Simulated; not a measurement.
# Mn2S3: one candidate structure, part 3 of 4

Aim: relax Mn2S3 from this start, A-type sesquioxide type (P-3m1, No. 164), and see where it ends.

DFT PBE, scalar-relativistic, plane waves, PAW. Earlier steps stand in the parts before.

## (4) Relaxation repeated

Input file input.yaml:

```yaml
crystal:
  lattice:
    - [3.4814432977, 0.0, 0.0]
    - [-1.7407216488, 3.0150183376, 0.0]
    - [0.0, 0.0, 9.3339952389]
  atoms:
    - { symbol: Mn, position: [0.3333333333, 0.6666666667, 0.1693712978], spin: 3.85 }
    - { symbol: Mn, position: [0.6666666667, 0.3333333333, 0.8306287022], spin: 3.85 }
    - { symbol: S, position: [0.0, 0.0, 0.0] }
    - { symbol: S, position: [0.3333333333, 0.6666666667, 0.7008901671] }
    - { symbol: S, position: [0.6666666667, 0.3333333333, 0.2991098329] }
basis:
  ecutwfc: 420
kpoints:
  mp_grid: { grid: [12, 12, 4] }
hamiltonian:
  xc: pbe
scf:
  occupations: { method: gaussian, width: 0.1 }
output:
  forces: true
  stress: true
  eigenvalues: true
  populations: true
magnetization:
  spin_polarized: true
relax:
  adjacent_minimum: "off"
  f_tol: 0.01
  max_steps: 80
  cell: { stress_tol: 0.05 }
```

Launch:

```bash
$ dft run input.yaml --threads 1 --pin off --max-ram 2560MiB --backend cpu --events-out ev --progress --plain --runs-dir out
```

The program printed:

```text
Warning: RAYON_NUM_THREADS=1 ignored (pool sized by the plan → 1); use --threads N
Engine: dft, aarch64-unknown-linux-gnu
Pseudopotentials: kind: paw
Pseudopotential: Mn, paw, valence charge 15, recommended cutoff 420 eV (normal), Mn.paw
Pseudopotential: S, paw, valence charge 6, recommended cutoff 420 eV (normal), S.paw
Functional definition: PBE
  parameter kappa = 0.804
  parameter beta = 0.06672455060314922
  exchange = pbe_x(kappa = kappa, mu = beta*pi^2/3)
  correlation = pbe_c(beta = beta)
Crystal: 5 atoms, lattice volume = 97.975 Å³
Basis set: ecut = 420 eV, 1897 PW (Γ), exchange–correlation on 48×48×128 points (8 copies of the dense FFT grid, shifted against one another)
Bands: 34, of which v1, the nominal top of the filled ones, is band 24 counted from 1 (23 counted from 0)
Symmetry: 12 space group operations
Space group: P-3m1 (ITA 164), of the structure as read, at distance tolerance 4.6e-5 Å
Magnetic group: BNS 164.85 (UNI 1315), of the structure as read, at distance tolerance 4.6e-5 Å
k-points: 69 of 576
Non-local potential: Mn, projectors of the file, l = 0: 3, l = 1: 2, l = 2: 3, l = 3: 1
Non-local potential: S, projectors of the file, l = 0: 2, l = 1: 2, l = 2: 2
PAW form: soft (Blöchl's): semilocal exchange-correlation on the pseudo side does not see the compensation charge
PAW one-centre angular grid: Mn, 590 points (default); XC on 64 Gauss nodes
PAW one-centre angular grid: S, 110 points (default); XC on 64 Gauss nodes
Initial density: superposition of atomic densities (chi_scale 0.1, normalization cell, long waves kept (reshape's long-wave potential 0.69 eV rms))
Starting moments: Σ|m| = 7.7 μB on 2 of 5 sites
Initial wavefunctions: pseudopotential atomic-orbital guess
Functional: x = pbe(κ = 0.804, μ = 0.2195149727645171), c = pbe(β = 0.06672455060314922)
SCF iter   1: F=—  HF=-10506.359330 eV  |F-HF|=—  |Δ(HF+E_count)|=         —  Δρ=5.48e-2 (↑5.48e-2 ↓3.18e-2)  dr2=1.37e1  dr2_m=2.60e-1  M=7.576 μB ∫|m|=7.869 μB  β_m=0.30  ethr=3.10e-3  ⟨swp⟩=6.5  Hψ=20313  notcnv=0
Mixer restart at iter 1: flushing history
preconditioner: auto → Kerker (q_TF=auto, 2.422 Å⁻¹)  [metal: Δε(μ)=0.010 eV  Ē_g=8.232 eV  σ=0.100 eV  W_gap=0.06  n_scr=24 (ndim 8)  ℏωp=21.2 eV  f_vac=0.100  D(μ)=4.63/eV (n_scr^D=50)]
spin=Collinear: Kerker preconditioning applied to the charge; magnetization (m = ρ↑ − ρ↓) channel mixes plain (no charge-response kernel on spin).
SCF iter   2: F=—  HF=-10506.818487 eV  |F-HF|=—  |Δ(HF+E_count)|=   4.59e-1  Δρ=2.25e-2 (↑2.25e-2 ↓1.80e-2)  dr2=5.33e0  dr2_m=6.71e-2  M=7.586 μB ∫|m|=7.861 μB  β_m=0.41  ethr=3.10e-3  ⟨swp⟩=3.3  Hψ=9724  notcnv=0  defer=376
SCF iter   3: F=—  HF=-10506.773560 eV  |F-HF|=—  |Δ(HF+E_count)|=   4.49e-2  Δρ=9.53e-3 (↑8.88e-3 ↓9.53e-3)  dr2=2.10e0  dr2_m=1.02e-2  M=7.615 μB ∫|m|=7.864 μB  β_m=0.54  ethr=3.10e-3  ⟨swp⟩=2.7  Hψ=7190  notcnv=0  defer=374
SCF iter   4: F=—  HF=-10506.360540 eV  |F-HF|=—  |Δ(HF+E_count)|=   4.13e-1  Δρ=8.00e-3 (↑8.00e-3 ↓5.61e-3)  dr2=3.82e-1  dr2_m=3.35e-3  M=7.701 μB ∫|m|=7.911 μB  β_m=0.77  ethr=3.10e-3  ⟨swp⟩=2.9  Hψ=7461  notcnv=0  defer=368
SCF iter   5: F=—  HF=-10506.410359 eV  |F-HF|=—  |Δ(HF+E_count)|=   4.98e-2  Δρ=5.89e-3 (↑5.89e-3 ↓2.16e-3)  dr2=9.62e-2  dr2_m=9.64e-3  M=7.790 μB ∫|m|=7.993 μB  β_m=0.89  ethr=7.95e-4  ⟨swp⟩=2.4  Hψ=8465  notcnv=0  defer=366
SCF iter   6: F=—  HF=-10506.412058 eV  |F-HF|=—  |Δ(HF+E_count)|=         —  Δρ=1.95e-3 (↑1.95e-3 ↓1.47e-3)  dr2=2.95e-2  dr2_m=1.16e-4  M=7.829 μB ∫|m|=8.037 μB  β_m=0.89  ethr=2.00e-4  ⟨swp⟩=2.2  Hψ=6636  notcnv=0  defer=366
SCF iter   7: F=—  HF=-10506.413285 eV  |F-HF|=—  |Δ(HF+E_count)|=   1.23e-3  Δρ=8.78e-4 (↑5.86e-4 ↓8.78e-4)  dr2=4.66e-3  dr2_m=4.82e-5  M=7.836 μB ∫|m|=8.041 μB  β_m=0.94  ethr=6.15e-5  ⟨swp⟩=1.2  Hψ=4721  notcnv=0  defer=366
SCF iter   8: F=—  HF=-10506.415209 eV  |F-HF|=—  |Δ(HF+E_count)|=   1.92e-3  Δρ=1.80e-4 (↑1.67e-4 ↓1.80e-4)  dr2=2.24e-4  dr2_m=4.39e-6  M=7.838 μB ∫|m|=8.042 μB  β_m=0.97  ethr=9.72e-6  ⟨swp⟩=2.0  Hψ=6319  notcnv=0  defer=366
SCF iter   9: F=—  HF=-10506.415513 eV  |F-HF|=—  |Δ(HF+E_count)|=   3.04e-4  Δρ=4.91e-5 (↑4.89e-5 ↓4.91e-5)  dr2=2.17e-5  dr2_m=3.52e-7  M=7.838 μB ∫|m|=8.041 μB  β_m=0.99  ethr=4.66e-7  ⟨swp⟩=2.1  Hψ=6635  notcnv=0  defer=366
SCF iter  10: F=—  HF=-10506.415519 eV  |F-HF|=—  |Δ(HF+E_count)|=   5.94e-6  Δρ=1.98e-5 (↑1.98e-5 ↓1.89e-5)  dr2=2.01e-6  dr2_m=8.04e-8  M=7.838 μB ∫|m|=8.041 μB  β_m=0.99  ethr=4.53e-8  ⟨swp⟩=2.0  Hψ=6506  notcnv=0  defer=366
SCF iter  11: F=—  HF=-10506.415521 eV  |F-HF|=—  |Δ(HF+E_count)|=   1.76e-6  Δρ=2.18e-5 (↑2.18e-5 ↓9.14e-6)  dr2=1.02e-6  dr2_m=4.44e-8  M=7.838 μB ∫|m|=8.041 μB  β_m=1.00  ethr=4.18e-9  ⟨swp⟩=2.1  Hψ=6774  notcnv=0  defer=366
SCF iter  12: F=—  HF=-10506.415520 eV  |F-HF|=—  |Δ(HF+E_count)|=   7.13e-8  Δρ=5.96e-6 (↑5.96e-6 ↓3.94e-6)  dr2=9.87e-8  dr2_m=1.20e-9  M=7.838 μB ∫|m|=8.041 μB  β_m=0.96  ethr=2.13e-9  ⟨swp⟩=2.3  Hψ=7120  notcnv=0  defer=366
SCF iter  13: F=-10506.415520 eV  HF=-10506.415520 eV  |F-HF|=1.32e-8  |Δ(HF+E_count)|=   1.53e-8  Δρ=2.00e-6 (↑2.00e-6 ↓1.94e-6)  dr2=2.15e-8  dr2_m=2.82e-11  M=7.838 μB ∫|m|=8.041 μB  ethr=2.06e-10  ⟨swp⟩=9.9  Hψ=21196  notcnv=0
SCF 1 converged in 13 iterations: F = -10506.415520 eV  dr2 = 2.15e-8
relax step   1: F+E_penalty+E_count = -10506.41552044 eV  Δ(F+E_penalty+E_count) = +0.000e0 eV  max|allowed force component| = 3.241e-4 eV/Å  Δτ_max = 0.0000 Å  P = -0.006 GPa  Ω = 97.975 Å³  (13 SCF iters, dr2 threshold 1.00e-7 eV, accepted)
Initial density: handed on by an earlier stage of this run
Starting moments: Σ|m| = 7.7 μB on 2 of 5 sites; this step starts from the density that it was given
Initial wavefunctions: pseudopotential atomic-orbital guess (no wavefunctions were taken with the density)
iter 1 solved again at ethr=2.72e-7 eV; its pass at ethr=3.10e-3 eV (dr2=1.30e-4 eV) is discarded
SCF iter   1: F=—  HF=-10506.415515 eV  |F-HF|=—  |Δ(HF+E_count)|=         —  Δρ=1.97e-6 (↑1.97e-6 ↓8.09e-7)  dr2=8.07e-9  dr2_m=5.66e-10  M=7.838 μB ∫|m|=8.041 μB  β_m=0.65  ethr=2.72e-7  ⟨swp⟩=3.4  Hψ=32097  notcnv=0
eigensolver tolerance schedule: the retry pair's looser diagonalisation over-reported the residual by 16172.92 of it (diagonalisation noise at an unbounded share of the residual, at the tolerance the schedule requests for it); recorded, not acted on — ethr = c·dr2/N_el stays at c = 1.0e-1
preconditioner: auto → Kerker (q_TF=auto, 2.119 Å⁻¹)  [metal: Δε(μ)=0.010 eV  Ē_g=8.418 eV  σ=0.100 eV  W_gap=0.06  n_scr=12 (ndim 8)  ℏωp=21.2 eV  f_vac=0.119  D(μ)=2.69/eV (n_scr^D=24)]
spin=Collinear: Kerker preconditioning applied to the charge; magnetization (m = ρ↑ − ρ↓) channel mixes plain (no charge-response kernel on spin).
SCF iter   2: F=—  HF=-10506.415520 eV  |F-HF|=—  |Δ(HF+E_count)|=   5.39e-6  Δρ=1.39e-6 (↑1.39e-6 ↓5.79e-7)  dr2=2.21e-9  dr2_m=5.10e-10  M=7.838 μB ∫|m|=8.041 μB  β_m=0.41  ethr=1.68e-11  ⟨swp⟩=3.6  Hψ=11394  notcnv=0
SCF iter   3: F=—  HF=-10506.415520 eV  |F-HF|=—  |Δ(HF+E_count)|=  3.82e-11  Δρ=5.01e-7 (↑5.01e-7 ↓4.53e-7)  dr2=1.45e-9  dr2_m=5.05e-11  M=7.838 μB ∫|m|=8.041 μB  β_m=0.70  ethr=4.61e-12  ⟨swp⟩=2.2  Hψ=6907  notcnv=0
SCF iter   4: F=—  HF=-10506.415520 eV  |F-HF|=—  |Δ(HF+E_count)|=   1.58e-9  Δρ=1.82e-7 (↑1.59e-7 ↓1.82e-7)  dr2=1.01e-10  dr2_m=1.31e-11  M=7.838 μB ∫|m|=8.041 μB  β_m=0.71  ethr=3.02e-12  ⟨swp⟩=2.2  Hψ=6943  notcnv=0
SCF iter   5: F=—  HF=-10506.415520 eV  |F-HF|=—  |Δ(HF+E_count)|=  4.37e-11  Δρ=1.06e-7 (↑1.01e-7 ↓1.06e-7)  dr2=3.17e-11  dr2_m=6.82e-12  M=7.838 μB ∫|m|=8.041 μB  β_m=0.86  ethr=1.00e-12  ⟨swp⟩=1.0  Hψ=4693  notcnv=0
SCF iter   6: F=-10506.415520 eV  HF=-10506.415520 eV  |F-HF|=0.00e0  |Δ(HF+E_count)|=  3.09e-11  Δρ=4.38e-8 (↑2.91e-8 ↓4.38e-8)  dr2=6.11e-12  dr2_m=3.35e-13  M=7.838 μB ∫|m|=8.041 μB  ethr=1.00e-12  ⟨swp⟩=3.2  Hψ=15111  notcnv=0
SCF 2 converged in 6 iterations: F = -10506.415520 eV  dr2 = 6.11e-12
relax step   2: F+E_penalty+E_count = -10506.41552045 eV  Δ(F+E_penalty+E_count) = -1.650e-8 eV  max|allowed force component| = 2.875e-4 eV/Å  Δτ_max = 0.0000 Å  P = -0.006 GPa  Ω = 97.975 Å³  stress off target by 9.96e-3 GPa  SCF on the basis re-selected at this cell (its energy is not comparable with the rows above)  (6 SCF iters)
basis re-selected at this cell: Δ(F+E_penalty+E_count) = -1.650e-8 eV, ΔP = -0.000 GPa vs the last step (what re-selecting the basis moved, of the pressure what is left beyond the Pulay correction that the steps carried, after the strain that the cell walked since its last selection, with what the two solves' SCF thresholds leave and, on support functions, any second-order correction that the steps lacked; it is no measure of the basis error at this ecutwfc). This SCF's stress stands 9.96e-3 GPa from its target on what of the cell is left free (relax.cell.stress_tol is 5.00e-2 GPa) and its largest allowed force component is 2.88e-4 eV/Å (relax.f_tol is 1.00e-2 eV/Å): within both
SCF converged after 6 iterations
Magnetization: 7.8376 μB (27.9188 up, 20.0812 down)
Absolute magnetization: 8.0409 μB (∫|ρ↑−ρ↓|, with the PAW one-centre terms)
Spin contamination: 0.2063 ħ² per cell (⟨S²⟩ above its minimum at these occupations)
Per-site moments (μB) at R_I (Å): [(3.502859789779176, 0.9679801823521236), (3.502859789779176, 0.9679801823521236), (0.01900282314396682, 1.054857625475529), (-0.0053093450281196455, 0.9679801823521236), (-0.005309345028119885, 0.9679801823521236)]
Free energy (F): -10506.415520 eV
Harris-Foulkes:  -10506.415520 eV  (|F-HF|=0.00e0)
Internal energy: -10506.402080 eV  (E = F + TS)
E sigma→0 (E₀):  -10506.408800 eV
Entropy (-TS):   -0.013441 eV (-2.688 meV/atom)
Fermi energy:    7.804704 eV
--- Per-component energies (eV) ---
  E_band       = -696.785210
  E_kinetic    = 919.569386
  E_local      = -7347.980070  (includes V_loc(G=0)·N_el)
  E_nonlocal   = 579.058434
  E_hartree    = 3160.046594
  E_xc         = -515.178938
  E_vxc        = -548.588132  (∫ρ·V_xc dr)
  E_paw        = -4406.161634  (= ΣΔE_a)
  E_vpaw       = -618.938021  (= ΣTr[D̂ρ^β])
  E_aug_tail   = -0.000014  (compensation charges beyond the density's cutoff)
  E_ewald      = -2895.755839
  E_smearing   = -0.013441  (= −TS)
  E_closure    = 0.000000  (closes the sum)
  Σ components = -10506.415520   (vs F -10506.415520, Δ=0.00e0)
--- Forces (eV/Å), atoms counted from 1 ---
  atom   1  Mn    -0.00000000    -0.00000000    -0.00028753
  atom   2  Mn     0.00000000     0.00000000     0.00028753
  atom   3  S     -0.00000000     0.00000000     0.00000000
  atom   4  S      0.00000000     0.00000000     0.00020325
  atom   5  S     -0.00000000    -0.00000000    -0.00020325
  max |Σ_I F_I| component: 9.25e-18 eV/Å
--- Stress (GPa, compression-positive) ---
       -0.009961      -0.000000       0.000000
       -0.000000      -0.009961      -0.000000
        0.000000      -0.000000       0.002004
  P = ⅓ Tr σ = -0.0060 GPa (-0.060 kbar)
--- Band table (eV; the first three rows and the last of 138) ---
  k-point 0 ↑: bands = ["-74.1237", "-74.1235", "-42.8615", "-42.8577", "-42.8466", "-42.8466", "-42.8462", "-42.8462", "-7.0321", "-5.7218", "-5.2024", "1.5480", "3.0268", "3.0268", "3.0418", "3.5510", "3.5510", "4.5601", "4.5601", "4.7377", "4.7377", "5.0040", "5.8020", "6.6059", "6.6059", "6.9658", "8.4245", "8.4245", "9.0439", "9.0439", "11.8979", "12.6292", "13.8096", "14.8282"]
  k-point 1 ↑: bands = ["-74.1237", "-74.1235", "-42.8615", "-42.8577", "-42.8466", "-42.8466", "-42.8462", "-42.8462", "-7.0273", "-5.7583", "-5.1653", "1.4570", "3.0259", "3.0259", "3.1857", "3.5525", "3.5525", "4.5604", "4.5604", "4.7376", "4.7376", "4.9930", "5.9119", "6.6013", "6.6013", "6.7224", "8.4382", "8.4382", "9.0344", "9.0344", "12.0572", "12.7903", "13.8196", "14.8100"]
  k-point 2 ↑: bands = ["-74.1237", "-74.1235", "-42.8615", "-42.8577", "-42.8466", "-42.8466", "-42.8462", "-42.8462", "-7.0223", "-5.7910", "-5.1320", "1.3773", "3.0250", "3.0250", "3.3213", "3.5539", "3.5539", "4.5607", "4.5607", "4.7376", "4.7376", "4.9812", "6.2423", "6.2621", "6.5967", "6.5967", "8.4523", "8.4523", "9.0245", "9.0245", "12.1531", "13.1774", "13.7234", "14.7682"]
  k-point 68 ↓: bands = ["-70.1038", "-70.1038", "-38.9258", "-38.9258", "-38.9252", "-38.9238", "-38.9066", "-38.9066", "-5.3309", "-4.5388", "-4.5388", "2.2784", "2.2784", "2.7504", "3.4872", "4.0243", "4.0243", "4.0723", "5.3550", "5.3550", "8.2113", "8.5647", "8.5647", "8.7683", "8.7683", "8.9196", "9.4896", "9.4896", "9.7157", "10.2344", "14.3429", "14.3429", "14.8668", "15.5256"]
--- Relaxed structure (1 steps of the walk, 1 accepted, 1 SCFs on fresh bases) ---
  F+E_penalty+E_count = -10506.41552045 eV   max|allowed force component| = 2.875e-4 eV/Å   (the final SCF, on the basis selected at the relaxed cell)
  cell:  # Å, volume = 97.9754 Å³
    - [3.481443297675018, -2.8867537876445237e-11, 0.0]
    - [-1.740721648812509, 3.0150183376360684, 0.0]
    - [0.0, 0.0, 9.3339952389]
  atoms:
    - { symbol: Mn, position: [0.3333333333333333, 0.6666666666666665, 0.1693712978] }
    - { symbol: Mn, position: [0.6666666666666666, 0.33333333333333326, 0.8306287022000001] }
    - { symbol: S, position: [0.0, 0.0, 0.0] }
    - { symbol: S, position: [0.3333333333333333, 0.6666666666666665, 0.7008901671000001] }
    - { symbol: S, position: [0.6666666666666666, 0.33333333333333326, 0.29910983290000004] }
--- Löwdin populations: 5 sites ---
  site symbol       q [e]    m [muB]
     0     Mn     14.0447     3.8074
     1     Mn     14.0447     3.8074
     2      S      6.6312     0.0214
     3      S      6.4609     0.0534
     4      S      6.4609     0.0534
  spilling = 0.007450 (of n_electrons = 48.000000)
```

Run time: 56 s. Hardware: 1 thread of Arm Neoverse V2, shared host; peak memory 0.61 GiB.

The steps of the relaxation:

| step | E - E(step 1) (eV/cell) | largest force component (eV/Å) | pressure (GPa) | volume (Å³) |
| --- | --- | --- | --- | --- |
| 1 | 0.0000 | 0.0003 | -0.01 | 97.98 |
| 2 | 0.0000 | 0.0003 | -0.01 | 97.98 |

Step 1 is the start. Step 2 repeats the geometry before it on a plane-wave basis chosen anew for that cell, so its energy need not be comparable with the rows above.

|  | before | after | change |
| --- | --- | --- | --- |
| a (Å) | 3.481 | 3.481 | 0.0 % |
| b (Å) | 3.481 | 3.481 | 0.0 % |
| c (Å) | 9.334 | 9.334 | 0.0 % |
| volume (Å³/atom) | 19.60 | 19.60 | 0.0 % |
| shortest distance (Å) | 2.347 | 2.347 | 0.0 % |
| space group (0.01 Å) | P-3m1 | P-3m1 | same |

The run keeps the 12 symmetry operations of the start, so it could not have lowered the symmetry.

Per atom:

| atom | moment in the atom's sphere (μB) | Löwdin electrons |
| --- | --- | --- |
| Mn1 | 3.50 | 14.04 |
| Mn2 | 3.50 | 14.04 |
| S3 | 0.02 | 6.63 |
| S4 | -0.01 | 6.46 |
| S5 | -0.01 | 6.46 |

The Löwdin counts miss 0.36 of the 48 electrons, which the atomic orbitals do not span, so they are no charges.

(Part 3 of 4 ends here.)
